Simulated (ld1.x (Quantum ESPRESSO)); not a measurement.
# An ultrasoft potential for holmium, from input to tests

Aim: build the potential from the settings below, then test how well it stands in for the atom: other configurations, scattering, ghost states and the plane-wave cutoff that it needs.

The numbers are computed with ld1.x (Quantum ESPRESSO) 7.5 (PBEsol, scalar-relativistic, spin-unpolarised reference atom).

## Step 1: The atom and the settings

The settings as typed:

```json
{"element": "holmium (Ho, Z = 67)", "type": "ultrasoft", "frozen core": "[Kr] 4d10", "valence charge": "21", "reference configuration": "4f11 5s2 5p6 5d0 6s1.5 6p0.5", "partial waves": "5s (bound): rcut 1.65, rcutus 2.00 bohr; 6s (bound): rcut 1.65, rcutus 2.00 bohr; 5p (bound): rcut 2.05, rcutus 2.70 bohr; 6p (bound): rcut 2.05, rcutus 2.70 bohr; 5d (bound, empty): rcut 2.90, rcutus 3.90 bohr; 5d channel at 1.35 Ry: rcut 2.90, rcutus 3.90 bohr; 4f (bound): rcut 0.80, rcutus 1.00 bohr; 4f channel at 0.45 Ry: rcut 0.80, rcutus 1.00 bohr", "local potential": "all-electron potential smoothed inside 1.65 bohr (lloc = -1)", "core correction": "Bessel-smoothed model core inside 0.65 bohr", "augmentation charge": "PSQ, inside the norm-conserving radii"}
```

An earlier all-electron run gives the scale for the radii.

All-electron outer shells of the reference configuration (PBEsol, scalar-relativistic, ld1.x):

| shell | level (eV) | outermost node (bohr) | outermost maximum (bohr) |
| --- | --- | --- | --- |
| 4p | -303.42 | 0.27 | 0.51 |
| 4d | -159.78 | 0.25 | 0.53 |
| 5s | -51.20 | 0.61 | 1.13 |
| 5p | -26.67 | 0.66 | 1.29 |
| 6s | -4.24 | 1.54 | 3.39 |
| 4f | -3.94 | – | 0.53 |
| 5d | -1.60 | 0.75 | 2.06 |
| 6p | -1.48 | 1.89 | 4.69 |

## Step 2: The generation run

The input, Ho.in:

```
 &input
   title='Ho', zed=67., rel=1, dft='PBESOL', iswitch=3,
   config='[Xe] 4f11 5d0 6s1.5 6p0.5',
   nld=4, rlderiv=4.25, eminld=-6.0, emaxld=5.0, deld=0.02
 /
 &inputp
   pseudotype=3, tm=.true., lloc=-1, rcloc=1.65,
   nlcc=.true., new_core_ps=.true., rcore=0.65,
   which_augfun='PSQ', rmatch_augfun_nc=.true.,
   file_pseudopw='Ho.UPF', file_wfcaegen='ae.wfc', file_wfcncgen='nc.wfc', file_beta='beta', file_chi='chi', file_wfcusgen='us.wfc'
 /
8
5S  1  0   2.00   0.00  1.65  2.00  0.0
6S  2  0   1.50   0.00  1.65  2.00  0.0
5P  2  1   6.00   0.00  2.05  2.70  0.0
6P  3  1   0.50   0.00  2.05  2.70  0.0
5D  3  2   0.00   0.00  2.90  3.90  0.0
5D  3  2   0.00   1.35  2.90  3.90  0.0
4F  4  3  11.00   0.00  0.80  1.00  0.0
4F  4  3   0.00   0.45  0.80  1.00  0.0
 &test
   configts(1)='4f11 5s2 5p6 5d0 6s1.5 6p0.5'
 /
```

On the command line:

```sh
$ ld1.x < Ho.in > Ho.out
```

Output in Ho.out (without the banner and most projector matrices):

```text
     Program LD1 v.7.5
     --------------------------- All-electron run ----------------------------

     Ho
     scalar relativistic calculation

     atomic number is 67.00
     dft =PBESOL   lsd =0 sic =0 latt =0  beta=0.20 tr2=1.0E-14
     Exchange-correlation= PBESOL
                           (   1   4  10   8   0   0   0)
     mesh =1265 r(mesh) =  99.01857 a.u. xmin = -7.00 dx = 0.01250
     1 Ry =  13.60569312 eV, c = 137.03599908

     n l     nl                  e(Ry)          e(Ha)          e(eV)
     1 0     1S 1( 2.00)     -4077.6630     -2038.8315    -55479.4312
     2 0     2S 1( 2.00)      -682.1193      -341.0597     -9280.7064
     2 1     2P 1( 6.00)      -604.3422      -302.1711     -8222.4943
     3 0     3S 1( 2.00)      -152.3726       -76.1863     -2073.1349
     3 1     3P 1( 6.00)      -128.6101       -64.3051     -1749.8300
     4 0     4S 1( 2.00)       -30.1205       -15.0603      -409.8107
     4 1     4P 1( 6.00)       -22.3009       -11.1504      -303.4186
     3 2     3D 1(10.00)       -98.4590       -49.2295     -1339.6034
     5 0     5S 1( 2.00)        -3.7634        -1.8817       -51.2030
     5 1     5P 1( 6.00)        -1.9605        -0.9803       -26.6745
     4 2     4D 1(10.00)       -11.7437        -5.8719      -159.7818
     4 3     4F 1(11.00)        -0.2899        -0.1449        -3.9438
     5 2     5D 1( 0.00)        -0.1175        -0.0588        -1.5988
     6 0     6S 1( 1.50)        -0.3114        -0.1557        -4.2369
     6 1     6P 1( 0.50)        -0.1089        -0.0544        -1.4812

     final scf error:  2.5E-15 reached in  27 iterations

     Etot =  -25224.398847 Ry,  -12612.199423 Ha, -343195.429919 eV

     Ekin =   27280.932951 Ry,   13640.466475 Ha,  371176.001837 eV
     Encl =  -61824.847781 Ry,  -30912.423890 Ha, -841169.906278 eV
     Eh   =    9851.744152 Ry,    4925.872076 Ha,  134039.807664 eV
     Exc  =    -532.228169 Ry,    -266.114085 Ha,   -7241.333142 eV

     normalization and overlap integrals

     s(1S/1S) =  1.000000  <r> =   0.0207  <r2> =    0.0006  r(max) =   0.0132
     s(2S/2S) =  1.000000  <r> =   0.0881  <r2> =    0.0092  r(max) =   0.0749
     s(2P/2P) =  1.000000  <r> =   0.0781  <r2> =    0.0074  r(max) =   0.0605
     s(3S/3S) =  1.000000  <r> =   0.2299  <r2> =    0.0604  r(max) =   0.2113
     s(3P/3P) =  1.000000  <r> =   0.2289  <r2> =    0.0607  r(max) =   0.2086
     s(4S/4S) =  1.000000  <r> =   0.5189  <r2> =    0.3040  r(max) =   0.4821
     s(4P/4P) =  1.000000  <r> =   0.5503  <r2> =    0.3446  r(max) =   0.5068
     s(3D/3D) =  1.000000  <r> =   0.2079  <r2> =    0.0507  r(max) =   0.1687
     s(5S/5S) =  1.000000  <r> =   1.2764  <r2> =    1.8364  r(max) =   1.1278
     s(5P/5P) =  1.000000  <r> =   1.5197  <r2> =    2.6357  r(max) =   1.2941
     s(4D/4D) =  1.000000  <r> =   0.5966  <r2> =    0.4134  r(max) =   0.5261
     s(4F/4F) =  1.000001  <r> =   0.8540  <r2> =    1.0209  r(max) =   0.5261
     s(5D/5D) =  1.000000  <r> =   3.3563  <r2> =   14.5014  r(max) =   2.0551
     s(6S/6S) =  1.000000  <r> =   4.0050  <r2> =   18.2765  r(max) =   3.3882
     s(6P/6P) =  1.000000  <r> =   5.7128  <r2> =   37.6601  r(max) =   4.6894

     ------------------------ End of All-electron run ------------------------

     --------------------- Generating US pseudopotential ---------------------

      Generating local potential from pseudized AE potential:
      Matching radius rcloc =   1.6500

      Local pseudo, rcloc= 1.641 Estimated cut-off energy=     9.25 Ry

      Computing core charge for nlcc:

       r > 0.65 : true rho core
      Core charge pseudized with two Bessel functions
      Integrated core pseudo-charge :  26.64
      Wfc-us  5S rcutus= 2.004  Estimated cut-off energy=    13.61 Ry
      Wfc-us  6S rcutus= 2.004  Estimated cut-off energy=    27.23 Ry
      Wfc-us  5P rcutus= 2.706  Estimated cut-off energy=    11.86 Ry
      Wfc-us  6P rcutus= 2.706  Estimated cut-off energy=    22.24 Ry
      Wfc-us  5D rcutus= 3.937  Estimated cut-off energy=     7.40 Ry
      Wfc-us  5D rcutus= 3.937  Estimated cut-off energy=     7.45 Ry
      Wfc-us  4F rcutus= 0.995  Estimated cut-off energy=   158.61 Ry
      Wfc-us  4F rcutus= 0.995  Estimated cut-off energy=   163.58 Ry

     Q pseudized with Bessel functions
     Expected ecutrho=     940.8714 due to l1=  2   l2=  3

     ------------------- End of pseudopotential generation -------------------

     [... the all-electron block is printed once more ...]


     Computing logarithmic derivative in   4.26984
     Computing logarithmic derivative in   4.26984
     Computing the partial wave expansion
     R is outside the sphere for l=    0 j= 0.00
     R is outside the sphere for l=    0 j= 0.00
     R is outside the sphere for l=    1 j= 0.00
     R is outside the sphere for l=    1 j= 0.00
     R is outside the sphere for l=    2 j= 0.00
     R is outside the sphere for l=    2 j= 0.00
     R is outside the sphere for l=    3 j= 0.00
     R is outside the sphere for l=    3 j= 0.00

     ---------------------- Testing the pseudopotential ----------------------

     Ho
     scalar relativistic calculation

     atomic number is 67.00   valence charge is 21.00
     dft =PBESOL   lsd =0 sic =0 latt =0  beta=0.20 tr2=1.0E-14
     mesh =1265 r(mesh) =  99.01857 xmin = -7.00 dx = 0.01250

     n l     nl             e AE (Ry)        e PS (Ry)    De AE-PS (Ry)
     4 3     4F   1(11.00)       -0.28986       -0.28984       -0.00003
     1 0     5S   1( 2.00)       -3.76335       -3.76332       -0.00003
     2 1     5P   1( 6.00)       -1.96054       -1.96052       -0.00002
     3 2     5D   1( 0.00)       -0.11751       -0.11750       -0.00001
     2 0     6S   1( 1.50)       -0.31141       -0.31140       -0.00001
     3 1     6P   1( 0.50)       -0.10887       -0.10886       -0.00000

     eps = 5.1E-15  iter = 17

     Etot =  -25224.398847 Ry,  -12612.199423 Ha, -343195.429919 eV
     Etotps =  -445.737815 Ry,    -222.868908 Ha,   -6064.571925 eV

     Ekin =     168.302498 Ry,      84.151249 Ha,    2289.872134 eV
     Encl =    -772.158240 Ry,    -386.079120 Ha,  -10505.748049 eV
     Ehrt =     322.694385 Ry,     161.347193 Ha,    4390.480779 eV
     Ecxc =    -156.958126 Ry,     -78.479063 Ha,   -2135.524090 eV
     (Ecc =    -105.525360 Ry,     -52.762680 Ha,   -1435.745659 eV)
     Epseu=      -7.618333 Ry,      -3.809166 Ha,    -103.652698 eV

     ---------------------- End of pseudopotential test ----------------------
```

Wall time 2.1 s (1 thread, shared host). (Generation and the later configuration tests together.)

All-electron and pseudo partial waves u(r) = r·R(r), from the program's wave files:

```
r (bohr)    5d AE   5d PS
   0.195   0.0813  0.0007
   0.390  -0.1942  0.0055
   0.585  -0.1524  0.0178
   0.780   0.0336  0.0402
   0.975   0.2149  0.0736
   1.170   0.3520  0.1175
   1.365   0.4446  0.1699
   1.560   0.5017  0.2275
   1.755   0.5331  0.2864
   1.950   0.5464  0.3423
   2.145   0.5474  0.3914
   2.340   0.5406  0.4307
   2.535   0.5287  0.4584
   2.730   0.5140  0.4739
   2.925   0.4977  0.4782
   3.120   0.4806  0.4732
   3.315   0.4632  0.4614
   3.510   0.4456  0.4455
   3.705   0.4279  0.4280
   3.900   0.4101  0.4101
   4.095   0.3924  0.3924
   4.290   0.3748  0.3748
   4.485   0.3574  0.3574
   4.680   0.3403  0.3403
   4.875   0.3234  0.3234
   5.070   0.3069  0.3069
```

## Step 3: Testing the new file in other configurations

The input, Ho.test.in:

```
 &input
   title='Ho', zed=67., rel=1, dft='PBESOL', iswitch=2,
   config='[Xe] 4f11 5d0 6s1.5 6p0.5'
 /
 &test
   file_pseudo='Ho.UPF', nconf=8,
   configts(1)='4f11 5s2 5p6 5d0 6s1.5 6p0.5',
   configts(2)='4f11 5s2 5p6 5d0 6s2 6p0',
   configts(3)='4f11 5s2 5p6 5d0 6s1 6p0',
   configts(4)='4f11 5s2 5p6 5d0 6s0 6p0',
   configts(5)='4f10 5s2 5p6 5d0 6s2 6p0',
   configts(6)='4f11 5s2 5p6 5d0 6s0 6p2',
   configts(7)='4f10 5s2 5p6 5d1 6s1 6p0',
   configts(8)='4f10 5s2 5p6 5d1 6s2 6p0'
 /
```

On the command line:

```sh
$ ld1.x < Ho.test.in > Ho.test.out
```

Ho.test.out, the pseudopotential blocks:

```text
     ---------------------- Testing the pseudopotential ----------------------

     Ho
     scalar relativistic calculation

     atomic number is 67.00   valence charge is 21.00
     dft =PBESOL   lsd =0 sic =0 latt =0  beta=0.20 tr2=1.0E-14
     mesh =1265 r(mesh) =  99.01857 xmin = -7.00 dx = 0.01250

     n l     nl             e AE (Ry)        e PS (Ry)    De AE-PS (Ry)
     4 3     4F   1(11.00)       -0.28986       -0.28984       -0.00003
     1 0     5S   1( 2.00)       -3.76335       -3.76332       -0.00003
     2 1     5P   1( 6.00)       -1.96054       -1.96052       -0.00002
     3 2     5D   1( 0.00)       -0.11751       -0.11750       -0.00001
     2 0     6S   1( 1.50)       -0.31141       -0.31140       -0.00001
     3 1     6P   1( 0.50)       -0.10887       -0.10886       -0.00000

     eps = 2.6E-15  iter = 17

     Etot =  -25224.398847 Ry,  -12612.199423 Ha, -343195.429919 eV
     Etotps =  -445.737815 Ry,    -222.868907 Ha,   -6064.571922 eV

     Ekin =     168.302498 Ry,      84.151249 Ha,    2289.872135 eV
     Encl =    -772.158239 Ry,    -386.079120 Ha,  -10505.748048 eV
     Ehrt =     322.694385 Ry,     161.347193 Ha,    4390.480778 eV
     Ecxc =    -156.958126 Ry,     -78.479063 Ha,   -2135.524091 eV
     (Ecc =    -105.525360 Ry,     -52.762680 Ha,   -1435.745659 eV)
     Epseu=      -7.618333 Ry,      -3.809166 Ha,    -103.652696 eV

     ---------------------- End of pseudopotential test ----------------------
```

7 tests gave no usable energy difference (4f11 5s2 5p6 5d0 6s2 6p0; 4f11 5s2 5p6 5d0 6s1 6p0; 4f11 5s2 5p6 5d0 6s0 6p0; 4f10 5s2 5p6 5d0 6s2 6p0; others); the test run stopped with "negative rho".

## Step 4: Does it scatter like the atom?

Taken from the files of the generation run. The phase is arctan(r·u′/u) with u = r·R, unwrapped, with energies in Ry. A pole is an energy at which the radial function vanishes at the test radius. The pseudo phase is shifted by a multiple of π to meet the all-electron one at the reference energy. Levels narrower than the energy grid can be missing from the poles. Left out: p, where the overlap operator is not positive , so their phases aren't trusted. The last column is the largest difference on the grid between −1 and +1 Ry.

| channel | radius (bohr) | reference (Ry) | poles AE | poles PS | window around the reference with phases within 0.05 rad (Ry) | largest difference near zero (rad) |
| --- | --- | --- | --- | --- | --- | --- |
| s | 4.27 | -0.31 | -3.77, 0.23, 3.33 | -3.77, 0.23, 3.34 | the whole range | 0.000 |
| d | 4.27 | -0.12 | 0.08, 2.19 | 0.07, 2.15, 4.89 | below 2.9 | 0.014 |
| f | 4.27 | -0.29 | -0.29, 1.65, 4.27 | -0.29, 1.65, 4.28 | the whole range | 0.000 |

Phases (rad) along the scan:

```
E (Ry)    d AE    d PS    s AE    s PS
 -6.00   1.475   1.474   1.471   1.471
 -5.48   1.470   1.470   1.466   1.466
 -4.96   1.465   1.465   1.460   1.460
 -4.44   1.459   1.459   1.453   1.453
 -3.92   1.451   1.451   1.444   1.444
 -3.40   1.442   1.442  -1.707  -1.707
 -2.88   1.431   1.431  -1.722  -1.722
 -2.36   1.416   1.415  -1.742  -1.742
 -1.84   1.394   1.393  -1.773  -1.773
 -1.32   1.359   1.359  -1.831  -1.831
 -0.80   1.287   1.286  -2.009  -2.009
 -0.28   0.842   0.839  -4.029  -4.029
  0.24  -1.728  -1.730  -4.718  -4.718
  0.76  -2.348  -2.362  -4.886  -4.886
  1.28  -4.360  -4.360  -5.231  -5.229
  1.80  -4.634  -4.636  -7.258  -7.253
  2.32  -4.734  -4.743  -7.693  -7.692
  2.84  -4.820  -4.863  -7.799  -7.798
  3.36  -4.992  -5.688  -7.857  -7.856
  3.88  -6.677  -7.660  -7.905  -7.904
  4.40  -7.648  -7.798  -7.965  -7.962
  4.92  -7.771  -7.857  -8.092  -8.082
```

## Step 5: Cutoff and ghost test in a Bessel basis

This step uses the generator's waves and projectors in a separate script. Basis: spherical Bessel functions vanishing at 20 bohr, q² up to the cutoff; potential fixed at the reference.

No cutoffs are read. The overlap operator is not positive in p (lowest eigenvalue -0.435), so the test is not defined there. The ghost test is not conclusive.

## Step 6: Summary of results

| quantity | value |
| --- | --- |
| cutoffs | not determined |
| bound ghosts | not determined |
| configuration tests | no usable energy difference |
| largest phase difference near zero energy, channels read | 0.014 rad |
| lowest eigenvalue of the overlap (Bessel basis) | -0.435 (p) |
| density cutoff estimated by the generator | 941 Ry |

The overlap operator is not positive definite in p, so a plane-wave run would break down once the basis is large enough. The test run broke off, so later configurations gave nothing; no test gave an energy difference. No cutoffs are read. Ghosts could not be judged. All of this concerns the isolated atom, not yet a solid.
